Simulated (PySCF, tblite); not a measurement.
**C₄H₇BrOSi₂: geometry, infrared bands and NMR shifts**

What infrared bands and NMR shifts should C₄H₇BrOSi₂ (`C#C[C@@H]1[SiH2]CO[Si@H]1Br`) show?

Programs: tblite 0.8.0 and PySCF 2.14.0, with density-fitted response routines of our own. Each step states its level of theory. These are calculated values for one molecule in the gas phase, unless marked as measured. Atoms count from 0, in the outputs and in this text.

**1. The starting structure**

15 atoms, charge 0, multiplicity 1; geometry from: force field or distance geometry start.

Bonds of the start (Å): C0–C1 1.20, C1–C2 1.43, C2–Si3 1.90, Si3–C4 1.85, C4–O5 1.35, O5–Si6 1.73, Si6–Br7 2.23, Si6–C2 1.88, C0–H8 1.06, C2–H9 1.11, Si3–H10 1.47, Si3–H11 1.46, C4–H12 1.13, C4–H13 1.10, Si6–H14 1.47.

**2. Relaxing the molecule with GFN2-xTB**

Job settings and geometry (Å):

```
{"job": {"kind": "relax", "xc": "GFN2-xTB", "basis": "xTB"}, "charge": 0, "multiplicity": 1}
C      2.830900    -1.348400    -0.257400
C      1.809000    -0.807400     0.079500
C      0.591900    -0.191500     0.504300
Si    -0.924600    -1.009100    -0.288700
C     -2.025000     0.473700    -0.389300
O     -1.350600     1.607700    -0.080700
Si     0.329600     1.422300    -0.429000
Br     1.583400     3.095900     0.343900
H      3.722800    -1.826400    -0.574300
H      0.439100    -0.075000     1.594100
H     -0.603200    -1.383800    -1.678600
H     -1.448200    -2.109800     0.515900
H     -2.838100     0.329300     0.386300
H     -2.534700     0.582400    -1.363600
H      0.413500     1.248000    -1.889900
```

The run is started by

```bash
OMP_NUM_THREADS=1 python probes_run.py task.json out
```

This one command runs all jobs of the session in turn.

The log of the run:

```text
step      E/eV     max force
  0    -645.72611    3.304
  1    -645.98167    1.528
  2    -645.95386    4.569
  3    -646.07045    0.694
  4    -646.09803    0.484
  5    -646.14392    0.717
  6    -646.15898    0.364
  7    -646.17556    0.416
  8    -646.19138    0.596
  9    -646.21363    0.565
 10    -646.23547    0.525
 11    -646.25365    0.336
 12    -646.26759    0.296
 13    -646.27874    0.316
 14    -646.28968    0.335
 15    -646.30059    0.278
 16    -646.30970    0.263
 17    -646.31830    0.252
 18    -646.32752    0.264
 19    -646.33598    0.211
 20    -646.34292    0.215
 21    -646.34904    0.244
 22    -646.35442    0.184
 23    -646.35879    0.182
 24    -646.36263    0.187
 25    -646.36640    0.177
 26    -646.36986    0.158
 27    -646.37217    0.109
 28    -646.37344    0.076
 29    -646.37457    0.092
 30    -646.37613    0.121
 31    -646.37790    0.116
 32    -646.37924    0.089
 33    -646.38000    0.062
 34    -646.38061    0.076
 35    -646.38157    0.113
 36    -646.38305    0.149
 37    -646.38470    0.134
 38    -646.38586    0.063
 39    -646.38649    0.055
 40    -646.38693    0.051
 41    -646.38738    0.072
 42    -646.38784    0.057
 43    -646.38830    0.074
 44    -646.38878    0.074
 45    -646.38931    0.067
 46    -646.38975    0.067
 47    -646.39012    0.047
 48    -646.39046    0.050
 49    -646.39079    0.040
 50    -646.39109    0.048
 51    -646.39137    0.049
 52    -646.39170    0.050
 53    -646.39212    0.055
 54    -646.39254    0.049
 55    -646.39288    0.050
 56    -646.39317    0.052
 57    -646.39358    0.060
 58    -646.39428    0.094
 59    -646.39529    0.103
 60    -646.39629    0.074
 61    -646.39694    0.047
 62    -646.39739    0.064
 63    -646.39794    0.103
 64    -646.39875    0.122
 65    -646.39961    0.100
 66    -646.40023    0.080
 67    -646.40069    0.082
 68    -646.40113    0.070
 69    -646.40195    0.084
 70    -646.40253    0.064
 71    -646.40301    0.063
 72    -646.40336    0.075
 73    -646.40386    0.066
 74    -646.40462    0.083
 75    -646.40551    0.070
 76    -646.40599    0.036
 77    -646.40620    0.029
 78    -646.40632    0.023
 79    -646.40648    0.053
 80    -646.40670    0.074
 81    -646.40699    0.076
 82    -646.40729    0.046
 83    -646.40748    0.036
 84    -646.40758    0.043
 85    -646.40768    0.047
 86    -646.40794    0.090
 87    -646.40819    0.035
 88    -646.40841    0.034
 89    -646.40856    0.037
 90    -646.40876    0.052
 91    -646.40918    0.073
 92    -646.40984    0.091
 93    -646.41056    0.074
 94    -646.41100    0.041
 95    -646.41109    0.057
 96    -646.41111    0.041
 97    -646.41125    0.026
 98    -646.41132    0.025
 99    -646.41150    0.035
100    -646.41160    0.024
101    -646.41168    0.020
102    -646.41171    0.014
103    -646.41174    0.013
104    -646.41179    0.016
105    -646.41185    0.019
106    -646.41192    0.026
107    -646.41198    0.036
108    -646.41205    0.028
109    -646.41212    0.023
110    -646.41219    0.018
111    -646.41228    0.031
112    -646.41245    0.040
113    -646.41274    0.046
114    -646.41322    0.035
115    -646.40336    0.300
116    -646.41345    0.042
117    -646.41355    0.042
118    -646.41378    0.021
119    -646.41343    0.133
120    -646.41413    0.024
121    -646.41432    0.025
122    -646.40953    0.337
123    -646.41454    0.024
124    -646.41471    0.027
125    -646.41144    0.290
126    -646.41512    0.019
127    -646.41540    0.019
128    -646.41162    0.219
129    -646.41579    0.018
130    -646.41606    0.019
131    -646.41132    0.255
132    -646.41640    0.016
133    -646.41663    0.018
134    -646.41463    0.180
135    -646.41699    0.018
136    -646.41719    0.023
137    -646.41713    0.097
138    -646.41755    0.031
139    -646.41767    0.035
140    -646.41793    0.056
141    -646.41815    0.069
142    -646.41835    0.022
143    -646.41849    0.042
144    -646.41856    0.026
145    -646.41864    0.027
146    -646.41883    0.039
147    -646.41904    0.027
148    -646.41911    0.038
149    -646.41919    0.028
150    -646.41923    0.014
151    -646.41929    0.019
152    -646.41934    0.016
153    -646.41937    0.013
154    -646.41940    0.019
155    -646.41942    0.014
156    -646.41945    0.017
157    -646.41948    0.011
158    -646.41951    0.013
159    -646.41954    0.012
160    -646.41957    0.011
161    -646.41958    0.007
```

Step by step: (not every step is listed) (the energy doesn't fall at every step)

```
step  energy from step 0 (eV)  largest force (eV/Å)
   0                   0.0000                3.3042
   1                  -0.2556                1.5284
   2                  -0.2278                4.5687
   3                  -0.3443                0.6942
   4                  -0.3719                0.4840
   5                  -0.4178                0.7165
   6                  -0.4329                0.3637
   7                  -0.4495                0.4165
   8                  -0.4653                0.5963
  22                  -0.6283                0.1840
  36                  -0.6569                0.1488
  50                  -0.6650                0.0478
  64                  -0.6726                0.1219
  78                  -0.6802                0.0228
  92                  -0.6837                0.0910
 106                  -0.6858                0.0258
 120                  -0.6880                0.0242
 134                  -0.6885                0.1800
 148                  -0.6930                0.0381
 156                  -0.6933                0.0167
 157                  -0.6934                0.0106
 158                  -0.6934                0.0133
 159                  -0.6934                0.0117
 160                  -0.6935                0.0114
 161                  -0.6935                0.0068
```

Close pairs (by a distance rule), those that changed most:

```
   bond  before (Å)  after (Å)  change (Å)
 O5–Si6       1.726      1.614      -0.112
 Si3–C4       1.849      1.923      +0.073
  C4–O5       1.355      1.417      +0.062
 C4–H12       1.133      1.092      -0.041
 C2–Si6       1.883      1.913      +0.031
Si6–H14       1.474      1.447      -0.027
 C2–Si3       1.897      1.919      +0.023
Si3–H10       1.475      1.459      -0.016
```

The end geometry stands in the next job.

**3. Vibrational analysis with GFN2-xTB**

Job settings and geometry (Å):

```
{"job": {"kind": "ir", "xc": "GFN2-xTB", "basis": "xTB"}, "charge": 0, "multiplicity": 1}
C      2.463213    -1.380471    -1.100980
C      1.681103    -0.861829    -0.356395
C      0.720856    -0.199387     0.487326
Si    -1.014246    -1.005194     0.333753
C     -1.774211     0.256536    -0.901788
O     -1.051665     1.474264    -0.849585
Si     0.398150     1.576098    -0.148013
Br     0.231339     2.956674     1.574006
H      3.162230    -1.852875    -1.723424
H      1.093130    -0.213519     1.514341
H     -0.982877    -2.336328    -0.261622
H     -1.727494    -0.926654     1.610554
H     -2.817672     0.493820    -0.683184
H     -1.733093    -0.104776    -1.933966
H      1.346824     2.131631    -1.088592
```

The log of the run:

```text
mode    cm-1     km/mol
  1      23.2      2.63
  2      65.4      3.06
  3      97.9      4.73
  4     109.7      2.01
  5     151.5      4.50
  6     192.6     11.13
  7     300.2      7.06
  8     345.6      7.24
  9     374.7      1.33
 10     425.5     31.37
 11     462.5      0.12
 12     485.4     62.71
 13     533.7     10.81
 14     587.2     78.24
 15     616.1    136.98
 16     621.3     29.18
 17     646.9     95.39
 18     679.5    149.74
 19     694.1     78.35
 20     736.6    170.12
 21     745.0    157.59
 22     763.4    122.50
 23     775.7     68.41
 24     822.4    205.70
 25    1019.5     80.61
 26    1037.1     64.71
 27    1098.0    159.31
 28    1179.4      4.06
 29    1190.9     56.31
 30    1266.4     11.80
 31    1470.7      3.59
 32    2267.3    255.30
 33    2279.0     33.66
 34    2318.3    371.57
 35    2404.9    253.61
 36    2918.5     38.90
 37    2941.9     33.21
 38    2954.7     21.07
 39    3400.5      6.13
```

The strongest bands and the atoms that carry them (share of the mass-weighted mode):

```csv
cm⁻¹,km/mol,atoms
680,149.7,"H14 55 %, C4 14 %"
737,170.1,"Si3 21 %, H10 16 %, C2 15 %, C4 12 %"
745,157.6,"H11 41 %, H10 24 %"
822,205.7,"Si6 35 %, O5 33 %, C4 14 %"
1098,159.3,"O5 54 %, C4 40 %"
2267,255.3,H11 97 %
2318,371.6,H10 96 %
2405,253.6,H14 97 %
```

**4. NMR shieldings: PBE0/pcSseg-1**

Same as in step 3 but for these lines:

```diff
@@ -1,2 +1,2 @@
-{"job": {"kind": "ir", "xc": "GFN2-xTB", "basis": "xTB"}, "charge": 0, "multiplicity": 1}
+{"job": {"kind": "nmr", "xc": "PBE0", "basis": "pcSseg-1"}, "charge": 0, "multiplicity": 1}
 C      2.463213    -1.380471    -1.100980
```

Method: GIAO PBE0/pcSseg-1 NMR shielding, non-relativistic, gas phase.

The log of the run:

```text
coarse grid: 63360 points
cycle   1  E = -3383.7689601631  dE = -7.714e-02  |g| = 9.912e-01  |ddm| = 3.948e+00
cycle   2  E = -3383.6279213980  dE =  1.410e-01  |g| = 1.181e+00  |ddm| = 1.760e+00
cycle   3  E = -3383.8671329591  dE = -2.392e-01  |g| = 3.120e-01  |ddm| = 1.338e+00
cycle   4  E = -3383.8834681614  dE = -1.634e-02  |g| = 7.478e-02  |ddm| = 2.830e-01
cycle   5  E = -3383.8843612740  dE = -8.931e-04  |g| = 4.381e-02  |ddm| = 9.740e-02
cycle   6  E = -3383.8847974705  dE = -4.362e-04  |g| = 1.216e-02  |ddm| = 3.969e-02
cycle   7  E = -3383.8848358048  dE = -3.833e-05  |g| = 1.531e-03  |ddm| = 1.235e-02
cycle   8  E = -3383.8848362667  dE = -4.618e-07  |g| = 3.828e-04  |ddm| = 1.961e-03
final grid: 130576 points
cycle   9  E = -3383.8848668307  dE = -6.799e-08  |g| = 4.508e-04  |ddm| = 3.129e-03
cycle  10  E = -3383.8848668225  dE =  8.233e-09  |g| = 5.064e-04  |ddm| = 1.040e-03
cycle  11  E = -3383.8848668705  dE = -4.803e-08  |g| = 2.858e-05  |ddm| = 5.399e-04
cycle  12  E = -3383.8848668707  dE = -1.692e-10  |g| = 1.186e-05  |ddm| = 3.926e-05
converged SCF energy = -3383.8848668707

GIAO shielding tensors (ppm)
atom      isotropic    diamagn.    paramagn.     s11        s22        s33       span
  0 C      113.144     258.233    -145.089     35.932     50.011    253.488    217.556
  1 C      102.226     257.647    -155.421     -2.501     14.121    295.058    297.559
  2 C      180.478     258.494     -78.017    168.474    176.580    196.379     27.905
  3 Si     375.097     879.858    -504.760    319.893    383.047    422.352    102.459
  4 C      130.366     248.486    -118.120     86.244    110.836    194.019    107.774
  5 O      282.371     394.833    -112.462    209.895    297.822    339.396    129.501
  6 Si     325.282     877.498    -552.216    275.254    315.604    384.988    109.733
  7 Br    2473.376    3125.450    -652.074   2164.370   2443.890   2811.867    647.497
  8 H       30.270      34.099      -3.829     24.735     24.863     41.212     16.477
  9 H       29.747      29.824      -0.076     24.104     29.103     36.035     11.931
 10 H       27.298      28.678      -1.380     23.847     25.062     32.986      9.139
 11 H       27.080      29.030      -1.950     23.908     24.358     32.974      9.066
 12 H       27.290      28.316      -1.026     22.509     25.589     33.772     11.264
 13 H       27.373      29.204      -1.831     22.308     25.387     34.423     12.115
 14 H       25.979      27.671      -1.692     21.854     24.272     31.811      9.957
```

Wall time 2.3 min (1 thread of Intel Xeon at 2.50GHz, shared host); peak memory 0.91 GiB.

The references, computed at this level on geometries of the same kind, shield at (ppm): ¹H TMS 31.72, ¹³C TMS 186.9, ²⁹Si TMS 349.2, ¹⁷O H2O 336.1, ⁷⁹Br HBr 2622. Their shielding less the atom's gives the shift. The references are single molecules in the gas phase, so shifts against H2O, NH3, PH3, H3PO4 or CFCl3 are not on the usual liquid scales and can be off by tens of ppm.

```csv
atoms,environment,σ (ppm),δ (ppm),δ scaled to CDCl3
C1,alkyne carbon,102.2,84.7,80.8
C0,terminal alkyne carbon,113.1,73.8,70.1
C4,sp3 CH2 bonded to O and Si,130.4,56.6,53.3
C2,propargylic sp3 CH bonded to 2 Si,180.5,6.4,4.4
H14,"hydrogen on a silicon bonded to C, Br, O, in a 5-membered ring",25.98,5.74,–
H11,"hydrogen on a silicon bonded to 2 C, in a 5-membered ring",27.08,4.64,–
H12,hydrogen on an sp3 CH2 bonded to O and Si,27.29,4.43,4.28
H10,"hydrogen on a silicon bonded to 2 C, in a 5-membered ring",27.30,4.42,–
H13,hydrogen on an sp3 CH2 bonded to O and Si,27.37,4.34,4.20
H9,hydrogen on a propargylic sp3 CH bonded to 2 Si,29.75,1.97,1.96
H8,hydrogen on a terminal alkyne carbon,30.27,1.45,1.47
Si6,"silicon bonded to C, Br, O, H, in a 5-membered ring",325.3,23.9,–
Si3,"silicon bonded to 2 C, 2 H, in a 5-membered ring",375.1,-25.9,–
O5,"oxygen bonded to C, Si, in a 5-membered ring",282.4,53.7,–
Br7,bromine bonded to Si,2473,149,–
```

The scaled column applies a straight-line fit of computed shieldings to shifts measured in CDCl3, with any fitted terms for Cl, Br or S neighbours (root-mean-square error 0.16 ppm for H, 1.9 ppm for C).

Charges from the same density, by scheme (e):

```csv
atoms,Mulliken,IAO,Hirshfeld,ESP fit
C0,-0.39,-0.27,-0.13,-0.49
C1,0.28,-0.03,-0.05,0.05
C2,-0.84,-0.68,-0.19,-0.15
Si3,0.65,0.75,0.36,0.42
C4,-0.20,-0.33,-0.08,-0.04
O5,-0.61,-0.63,-0.23,-0.32
Si6,1.11,1.09,0.40,0.26
Br7,-0.38,-0.27,-0.12,-0.14
```

Mayer bond orders: C0–C1 2.49, C1–C2 1.02, C2–Si3 0.83, Si3–C4 0.91, C4–O5 0.85, O5–Si6 1.05, Si6–Br7 0.92, Si6–C2 0.82.

Ring of atoms C2, Si3, C4, O5, Si6: NICS(0) -4.9, NICS(1) -2.8, NICS(1)zz -2.7 ppm (means of both faces).

Orbitals, density, ELF and potential are computed afterwards from the orbital file.

Frontier orbitals at PBE0/pcSseg-1, with the share of their density that lies nearest to each atom:

```csv
orbital,energy (eV),lies on
HOMO,-7.41,C0 36 %; C1 22 %; C2 14 %
LUMO,0.00,Si3 18 %; H10 16 %; H11 12 %
```

ELF in a plane through or near 5 of the atoms.

Ten even steps from '0' (0.00) to '9' (1.00):
```
0000000000000000000000000000
0000000000000000000000000000
0000000000000000000000000000
0000000000000000010000000000
0000000000388500010000000000
0000000000899982000000000000
0000000000599951111000000000
0000001110048614777400000000
0000003554001148328400000000
0000366677510025773000000000
0005999767630002426898000000
0006999767520016619999100000
0001797445200014655898000000
0000000121000000110120000000
0000000000000100000000000000
0000000000000000000000000000
0000000000000000000000000000
0000000000000000000000000000
0000000000000000000000000000
0000000000000000000000000000
```
The map spans 12.8 Å across and 11.3 Å up, centred on the molecule. Atoms in the plane (x, y in Å): C4 (1.6, -0.6), O5 (1.4, 0.8), H8 (-3.8, -0.6), H12 (2.7, -0.8), H14 (-0.5, 2.3).

On the surface of density 0.002 e/bohr³ the electrostatic potential runs from -1.08 V near O5 to 1.50 V near H10.

**5. Results**

```
                                 quantity                                         value
strongest single infrared mode (GFN2-xTB)                         2318 cm⁻¹, 372 km/mol
             zero-point energy (GFN2-xTB)                                 58.6 kcal/mol
   ¹³C shifts against TMS (PBE0/pcSseg-1)                     84.7, 73.8, 56.6, 6.4 ppm
    ¹H shifts against TMS (PBE0/pcSseg-1)  5.74, 4.64, 4.43, 4.42, 4.34, 1.97, 1.45 ppm
  ²⁹Si shifts against TMS (PBE0/pcSseg-1)                               23.9, -25.9 ppm
   ¹⁷O shifts against H2O (PBE0/pcSseg-1)                                      53.7 ppm
  ⁷⁹Br shifts against HBr (PBE0/pcSseg-1)                                       149 ppm
    surface potential, least and greatest                            -1.08 V and 1.50 V
```

In words: Relaxing lowered the energy by 0.693 eV in 161 steps; the close pair that moved most is O5–Si6, from 1.726 to 1.614 Å. All 39 modes are real, so the xTB geometry is a minimum. The strongest single mode, at 2318 cm⁻¹, moves mainly H10. Unscaled tight-binding wavenumbers are off by several per cent, some by more. Its intensities can rank the bands wrongly. At PBE0/pcSseg-1: The largest span, 647 ppm, is at Br7, where the paramagnetic term is -652 ppm. Spin-orbit coupling is left out, which matters for shieldings and couplings at and beside the heavy atoms.
